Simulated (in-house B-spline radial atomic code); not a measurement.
# Bi⁴⁺: excited configurations, part 2 of 2

How much energy does it take to promote electrons of Bi⁴⁺ to other shells? Each configuration is solved by itself and compared with the reference.

Calculated with an in-house B-spline radial atomic code; scalar-relativistic (X2C) M06-2X, spin-polarised. How much energy does it take to promote electrons of Bi⁴⁺ to other shells? Each configuration is solved by itself and compared with the reference. Earlier steps stand in the parts before.

## Step 7: Configuration [Xe] 4f14 5d9 6s1 6f1

Input settings:

```ini
Z = 83
electrons = 79.0
configuration = [Xe] 4f14 5d9 6s1 6f1
hamiltonian = x2c
method = m062x
spin_polarised = True
nucleus = fermi
rms_radius = 5.5211
mass_number = 209
atomic_mass = 208.980398599
speed_of_light = 137.035999084
exact_exchange = averaged over the configuration
```

Main fields:

```text
{
  "status": "converged",
  "warnings": ["states collapsed into the nucleus by a negative tau potential were left out of the aufbau"],
  "scf [iteration, energy, orbital gradient]": [
    [1, -21532.2958641, 0.308],
    [2, -21532.325156, 0.026],
    [3, -21532.3158533, 0.021],
    [4, -21532.3225579, 0.013],
    [5, -21532.2747127, 0.025],
    [6, -21532.3046022, 0.015],
    [7, -21532.3178136, 0.0136],
    [8, -21532.3227461, 0.0128],
    [9, -21532.3281732, 0.0217],
    [10, -21532.3309132, 0.00539],
    [11, -21532.3258452, 0.0121],
    [12, -21532.3283132, 0.0103],
    [13, -21532.3283378, 0.0101],
    [14, -21532.3283379, 0.0101],
    [15, -21532.3280459, 0.0104],
    [16, -21532.3293425, 0.00885],
    [17, -21532.3313306, 0.005],
    [18, -21532.3310968, 0.00508],
    [19, -21532.3320242, 0.00119],
    [20, -21532.3320645, 0.00117],
    [21, -21532.3320542, 0.00108],
    [22, -21532.3320671, 0.00119],
    [23, -21532.3320666, 0.000893],
    [24, -21532.3320701, 0.000688],
    [25, -21532.3320692, 0.00078],
    [26, -21532.3320625, 0.000957],
    [27, -21532.3320591, 0.00091],
    [28, -21532.3313409, 0.00389],
    [29, -21532.332058, 0.000999],
    [30, -21532.3320692, 0.000734],
    [31, -21532.3320588, 0.00102],
    [32, -21532.3320578, 0.000973],
    [33, -21532.3320649, 0.000731],
    [34, -21532.3320737, 0.00033],
    [35, -21532.3320757, 0.000191],
    [36, -21532.3320762, 6.34e-05],
    [37, -21532.3320762, 1.88e-05],
    [38, -21532.3320762, 1.1e-05],
    [39, -21532.3320762, 4.26e-06],
    [40, -21532.3320762, 5.99e-06],
    [41, -21532.3320762, 1.89e-06],
    [42, -21532.3320762, 7.48e-07]
  ],
  "energy [hartree]": {"total": -21532.3320762, "kinetic": 25181.7143913, "nuclear": -54460.9082356, "coulomb": 8150.91838071, "exact_exchange": -213.518848753, "xc": -190.5377639},
  "orbitals [hartree, bohr; first row names the columns]": [
    ["name", "occ", "eps", "<r>"],
    ["1s up", 1.0, -3334.0511, 0.014919],
    ["1s down", 1.0, -3334.047, 0.014919],
    ["2s up", 1.0, -603.00029, 0.065602],
    ["2s down", 1.0, -602.99208, 0.065602],
    ["2p up", 3.0, -519.3264, 0.05985],
    ["2p down", 3.0, -519.31999, 0.05985],
    ["3s up", 1.0, -148.22927, 0.17119],
    ["3s down", 1.0, -148.22077, 0.17119],
    ["3p up", 3.0, -124.09657, 0.17284],
    ["3p down", 3.0, -124.0907, 0.17284],
    ["3d up", 5.0, -98.429635, 0.15746],
    ["3d down", 5.0, -98.422928, 0.15747],
    ["4s up", 1.0, -36.131326, 0.37764],
    ["4s down", 1.0, -36.117013, 0.37766],
    ["4p up", 3.0, -28.12949, 0.40184],
    ["4p down", 3.0, -28.11779, 0.40179],
    ["4d up", 5.0, -18.583198, 0.42262],
    ["4d down", 5.0, -18.568789, 0.42278],
    ["5s up", 1.0, -8.2190283, 0.8285],
    ["5s down", 1.0, -8.1749301, 0.82863],
    ["5p up", 3.0, -5.8448487, 0.93981],
    ["5p down", 3.0, -5.790426, 0.93574],
    ["4f up", 7.0, -8.1324024, 0.44023],
    ["4f down", 7.0, -8.1206441, 0.43986],
    ["5d up", 5.0, -3.0597878, 1.1793],
    ["5d down", 4.0, -3.0145182, 1.1755],
    ["6s up", 1.0, -2.252194, 1.8827],
    ["6f up", 1.0, -0.61241122, 4.9945]
  ],
  "sum_r [bohr^k]": {"-1": 684.1711, "1": 41.78723, "2": 61.97435},
  "energy_minus_base [hartree]": 2.11236156
}
```

It took 4.4 s on 1 thread, shared host.

## Step 8: [Xe] 4f14 5d9 6s1 6d1

Settings: those of step 7 with these lines changed.

```diff
@@ -2,3 +2,3 @@
 electrons = 79.0
-configuration = [Xe] 4f14 5d9 6s1 6f1
+configuration = [Xe] 4f14 5d9 6s1 6d1
 hamiltonian = x2c
```

Main fields:

```text
{
  "status": "converged",
  "warnings": ["restarted with heavier damping", "states collapsed into the nucleus by a negative tau potential were left out of the aufbau"],
  "scf [iteration, energy, orbital gradient]": [
    [1, -21532.723741, 0.308],
    [2, -21532.7519213, 0.0066],
    [3, -21532.7524172, 0.00417],
    [4, -21532.7526027, 0.0027],
    [5, -21532.7526731, 0.00182],
    [6, -21532.7527006, 0.00146],
    [7, -21532.7527118, 0.00116],
    [8, -21532.7527167, 0.000929],
    [9, -21532.7527189, 0.000743],
    [10, -21532.7527201, 0.000593],
    [11, -21532.7527207, 0.000474],
    [12, -21532.7527211, 0.000379],
    [13, -21532.7527214, 0.000303],
    [14, -21532.7527215, 0.000242],
    [15, -21532.7527216, 0.000193],
    [16, -21532.7527217, 0.000157],
    [17, -21532.7527219, 0.000122],
    [18, -21532.7527221, 0.000246],
    [19, -21532.7527143, 0.000658],
    [20, -21532.7526935, 0.00097],
    [21, -21532.7527173, 0.000271],
    [22, -21532.7527213, 9.65e-05],
    [23, -21532.7527175, 0.000273],
    [24, -21532.7527185, 0.000177],
    [25, -21532.7527181, 0.000237],
    [26, -21532.7527177, 0.000274],
    [27, -21532.7527184, 0.000275],
    [28, -21532.7527108, 0.000649],
    [29, -21532.7526488, 0.00139],
    [30, -21532.7527152, 0.000305],
    [31, -21532.7527109, 0.000628],
    [32, -21532.7527129, 0.000481],
    [33, -21532.7527152, 0.00031],
    [34, -21532.7527209, 0.000171],
    [35, -21532.7527183, 0.000448],
    [36, -21532.752715, 0.000565],
    [37, -21532.7526624, 0.00201],
    [38, -21532.7526517, 0.00222],
    [39, -21532.7524723, 0.00418],
    [40, -21532.7525939, 0.00289],
    [41, -21532.7526869, 0.00134],
    [42, -21532.7527202, 0.00031],
    [43, -21532.752722, 0.000385],
    [44, -21532.7527189, 0.000258],
    [45, -21532.7527157, 0.000769],
    "... 69 more rows left out ..."
  ],
  "energy [hartree]": {"total": -21532.7527245, "kinetic": 25182.1587772, "nuclear": -54469.611569, "coulomb": 8158.74462703, "exact_exchange": -213.526184006, "xc": -190.518375665},
  "orbitals [hartree, bohr; first row names the columns]": [
    ["name", "occ", "eps", "<r>"],
    ["1s up", 1.0, -3333.9458, 0.014919],
    ["1s down", 1.0, -3333.9417, 0.014919],
    ["2s up", 1.0, -602.89593, 0.065602],
    ["2s down", 1.0, -602.88706, 0.065603],
    ["2p up", 3.0, -519.22205, 0.05985],
    ["2p down", 3.0, -519.2148, 0.05985],
    ["3s up", 1.0, -148.12816, 0.17119],
    ["3s down", 1.0, -148.11954, 0.17119],
    ["3p up", 3.0, -123.9954, 0.17284],
    ["3p down", 3.0, -123.98944, 0.17284],
    ["3d up", 5.0, -98.328119, 0.15746],
    ["3d down", 5.0, -98.321143, 0.15747],
    ["4s up", 1.0, -36.031415, 0.37764],
    ["4s down", 1.0, -36.016329, 0.37766],
    ["4p up", 3.0, -28.029811, 0.40185],
    ["4p down", 3.0, -28.017115, 0.4018],
    ["4d up", 5.0, -18.483937, 0.42262],
    ["4d down", 5.0, -18.468118, 0.42279],
    ["5s up", 1.0, -8.1227188, 0.82854],
    ["5s down", 1.0, -8.0773607, 0.82884],
    ["5p up", 3.0, -5.749316, 0.93931],
    ["5p down", 3.0, -5.6940276, 0.93608],
    ["4f up", 7.0, -8.0326431, 0.4403],
    ["4f down", 7.0, -8.0204513, 0.43989],
    ["5d up", 5.0, -2.9617947, 1.1773],
    ["5d down", 4.0, -2.9205276, 1.1777],
    ["6s up", 1.0, -2.1459494, 1.8961],
    ["6d up", 1.0, -1.0348716, 3.0875]
  ],
  "sum_r [bohr^k]": {"-1": 684.2758, "1": 39.893, "2": 43.60168},
  "energy_minus_base [hartree]": 1.6917133
}
```

Run time: 9.3 s. Hardware: 1 thread, shared host.

## Step 9: All configurations in order

The summary covers parts 1 to 2.

| net move | configuration | 2|M_S|+1 | energy above the reference (eV) | largest <r> (bohr) |
| --- | --- | --- | --- | --- |
| 5d → 6d | [Xe] 4f14 5d9 6s1 6d1 | 4 | 46.034 | 3.09 |
| 5d → 6f | [Xe] 4f14 5d9 6s1 6f1 | 4 | 57.480 | 4.99 |
| 4f → 6s | [Xe] 4f13 5d10 6s2 | 2 | 152.25 | 1.91 |
| 4f → 7s | [Xe] 4f13 5d10 6s1 7s1 | 4 | 181.91 | 3.71 |
| 4d → 6d | [Kr] 4d9 4f14 5s2 5p6 5d10 6s1 6d1 | 4 | 465.62 | 3.06 |
| 4d → 6f | [Kr] 4d9 4f14 5s2 5p6 5d10 6s1 6f1 | 4 | 477.25 | 4.94 |

What this shows: The lowest of them is 5d → 6d at 46.034 eV and the highest 4d → 6f at 477.25 eV. 4 of them lie more than 60 % above minus the reference's highest level (53.880 eV), in the range where a state can decay by emitting an electron. The reference has 2|M_S|+1 = 2; 5 of the configurations differ from it in spin. These are spherical averages at the typed spins, not spectroscopic levels.

Members of this set that are not shown: 6 did not converge.
